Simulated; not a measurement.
**CoHgSb3: a trial structure relaxed**

Aim: relax CoHgSb3 from this start, cubic perovskite type (Pm-3m, No. 221), and see where it ends.

Method: DFT PBE, scalar-relativistic, plane waves, PAW.

## (1) The system as given

It takes space group Pm-3m (No. 221, cubic). Conventional cell: a = 4.828 Å, b = 4.828 Å, c = 4.828 Å, α = 90.00°, β = 90.00°, γ = 90.00°. Around Co (site symmetry m-3m) lie 12 Sb at 3.41 Å. Around Hg (site symmetry m-3m) lie 6 Sb at 2.41 Å. Around Sb (site symmetry 4/mmm) lie 2 Hg at 2.41 Å.

Coordinates:

```cif
data_structure
_symmetry_space_group_name_H-M 'P 1'
_symmetry_Int_Tables_number 1
_cell_length_a 4.8277
_cell_length_b 4.8277
_cell_length_c 4.8277
_cell_angle_alpha 90.000
_cell_angle_beta 90.000
_cell_angle_gamma 90.000
_cell_volume 112.52
loop_
_atom_site_label
_atom_site_type_symbol
_atom_site_fract_x
_atom_site_fract_y
_atom_site_fract_z
_atom_site_occupancy
Co1 Co 0.00000 0.00000 0.00000 1
Hg1 Hg 0.50000 0.50000 0.50000 1
Sb1 Sb 0.00000 0.50000 0.50000 1
Sb2 Sb 0.50000 0.00000 0.50000 1
Sb3 Sb 0.50000 0.50000 0.00000 1
```

## (2) Quick check of gap, pressure and forces

input.yaml reads:

```yaml
crystal:
  lattice:
    - [4.8277028094, 0.0, 0.0]
    - [0.0, 4.8277028094, 0.0]
    - [0.0, 0.0, 4.8277028094]
  atoms:
    - { symbol: Co, position: [0.0, 0.0, 0.0], spin: 3.0 }
    - { symbol: Hg, position: [0.5, 0.5, 0.5] }
    - { symbol: Sb, position: [0.0, 0.5, 0.5] }
    - { symbol: Sb, position: [0.5, 0.0, 0.5] }
    - { symbol: Sb, position: [0.5, 0.5, 0.0] }
basis:
  ecutwfc: 420
kpoints:
  mp_grid: { grid: [4, 4, 4] }
hamiltonian:
  xc: pbe
scf:
  occupations: { method: gaussian, width: 0.1 }
  lower_state_search: "off"
output:
  forces: true
  stress: true
  eigenvalues: true
  populations: true
magnetization:
  spin_polarized: true
```

Command:

```bash
dft run input.yaml --threads 1 --pin off --max-ram 2560MiB --backend cpu --events-out ev --progress --plain --runs-dir out
```

The program printed, cut to the lines that bear on the results:

```text
[...]
SCF converged after 45 iterations
Magnetization: 2.2366 μB (42.1183 up, 39.8817 down)
Absolute magnetization: 2.2788 μB (∫|ρ↑−ρ↓|, with the PAW one-centre terms)
Spin contamination: 0.1538 ħ² per cell (⟨S²⟩ above its minimum at these occupations)
Per-site moments (μB) at R_I (Å): [(2.0800731909758343, 1.4081518250580358), (0.00909229480332546, 0.9957137044387501), (0.022062912339558392, 0.9957137044387501), (0.022062912339558375, 0.9957137044387501), (0.022062912339558118, 0.9957137044387501)]
Free energy (F): -38381.229486 eV
[...]
E sigma→0 (E₀):  -38381.215114 eV
Entropy (-TS):   -0.028744 eV (-5.749 meV/atom)
Fermi energy:    13.717191 eV
[...]
  atom   2  Hg     0.00000000    -0.00000000    -0.00000000
  atom   3  Sb     0.00000000    -0.00000000     0.00000000
  atom   4  Sb    -0.00000000    -0.00000000     0.00000000
  atom   5  Sb     0.00000000    -0.00000000     0.00000000
[...]
--- Stress (GPa, compression-positive) ---
       40.038080       0.000000       0.000000
        0.000000      40.038080       0.000000
       -0.000000       0.000000      40.038080
  P = ⅓ Tr σ = 40.0381 GPa (400.381 kbar)
--- Band table (eV; the first three rows and the last of 20) ---
[...]
--- Löwdin populations: 5 sites ---
  site symbol       q [e]    m [muB]
     0     Co     16.5683     2.0573
     1     Hg     18.6950    -0.0031
     2     Sb     15.3874     0.0665
     3     Sb     15.3874     0.0665
     4     Sb     15.3874     0.0665
  spilling = 0.007004 (of n_electrons = 82.000000)
```

Wall time 100 s (1 thread of Arm Neoverse V2, shared host); peak memory 0.61 GiB.

Site by site:

| atom | moment in the atom's sphere (μB) | Löwdin electrons |
| --- | --- | --- |
| Co1 | 2.08 | 16.57 |
| Hg2 | 0.01 | 18.70 |
| Sb3 | 0.02 | 15.39 |
| Sb4 | 0.02 | 15.39 |
| Sb5 | 0.02 | 15.39 |

The Löwdin counts miss 0.57 of the 82 electrons, which the atomic orbitals do not span, so they are no charges.

The probe gives pressure 40.0 GPa, largest force 0.00 eV/Å, gap on this mesh none (metal). With stress or forces this large, a rough relaxation on a coarse mesh goes ahead of the careful one.

(Part 1 of 4 ends here.)
